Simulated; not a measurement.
Born–Oppenheimer molecular dynamics of a periodic cell of 24 atoms, CaP2H2O7 (host CaP2H2O7, host structure C2/c). It goes on from the last frame of an earlier run, with new velocities.

The calculation used DFT PBE-D3(BJ), scalar-relativistic, plane waves, PAW. Settings: cutoff 420 eV, k mesh 2x2x1, fermi-dirac smearing 0.05 eV, no spin polarisation.

* ensemble: NVT, Langevin thermostat
* time step: 3 fs
* steps asked: 130
* set temperature: 1170 K
* friction: 0.01 /fs
* seed: 846831

First frame:

```xyz
24
Lattice="3.7848 -4.1086 0.0000 3.7848 4.1086 0.0000 -1.8604 0.0000 9.8263" Properties=species:S:1:pos:R:3
Ca 0.188 -0.193 0.106
Ca -1.033 -0.101 4.804
H 1.482 1.465 3.549
H 5.160 1.125 1.313
H 3.631 -1.932 6.444
H 0.567 -1.426 8.356
P 4.447 -1.075 2.071
P 1.880 -1.143 2.900
P 1.090 1.246 7.848
P 3.838 1.106 6.878
O 5.290 -0.074 1.256
O 1.023 0.065 3.409
O 0.434 0.304 8.799
O 4.812 0.079 6.438
O 5.303 -1.620 3.380
O 1.478 -1.752 1.458
O 0.200 1.236 6.495
O 4.371 1.715 8.382
O 4.101 -2.241 1.189
O 2.337 -2.127 3.885
O 1.581 2.475 8.457
O 3.503 2.172 5.872
O 3.246 -0.161 2.579
O 2.425 0.453 7.107
```

Question: What does the run give?

Answer: The run was cut off at its time limit.

```
steps done                                               : 84
time covered                                             : 252 fs
mean temperature over the second half                    : 296638488 K
spread of the potential energy over the second half      : 22047.8 meV per atom
mean potential energy of the second half above the start : 16811.3 meV per atom
```

The temperature shot up to 1.3e+09 K, far beyond the bath's, so the integration failed: the time step of 3 fs is too long for the fastest motions that this run met, and the later frames carry no physical meaning.

Question: What happens to the structure?

Answer: Mean squared displacements from the first frame to the last, about the centre of mass: Ca 4891.95 Å², H 748820.94 Å², P 21972.10 Å², O 332320.41 Å². The details hang on the random start.

Question: How do temperature and energy run in time?

Answer: 
```tsv
time (fs)	T (K)	potential energy less start (eV)
0.0	1121	0.000
12.0	2413	5.148
24.0	39025	11.469
36.0	29217	18.813
48.0	82733	34.626
60.0	96257	24.108
72.0	54609	36.693
84.0	72848	39.429
96.0	149484	53.996
108.0	251008	59.119
120.0	308405	76.040
132.0	3453390	190.177
144.0	4027746	111.368
156.0	4078514	86.518
168.0	4412621	160.599
180.0	5621363	251.620
192.0	6367435	208.941
204.0	17986342	646.575
216.0	376134642	2907.100
228.0	1168831514	994.441
240.0	901191886	233.146
252.0	767722441	150.492
```

Time of the run: 29 min on 1 thread of Arm Neoverse V1, with other jobs on the host, peak memory 0.58 GiB.
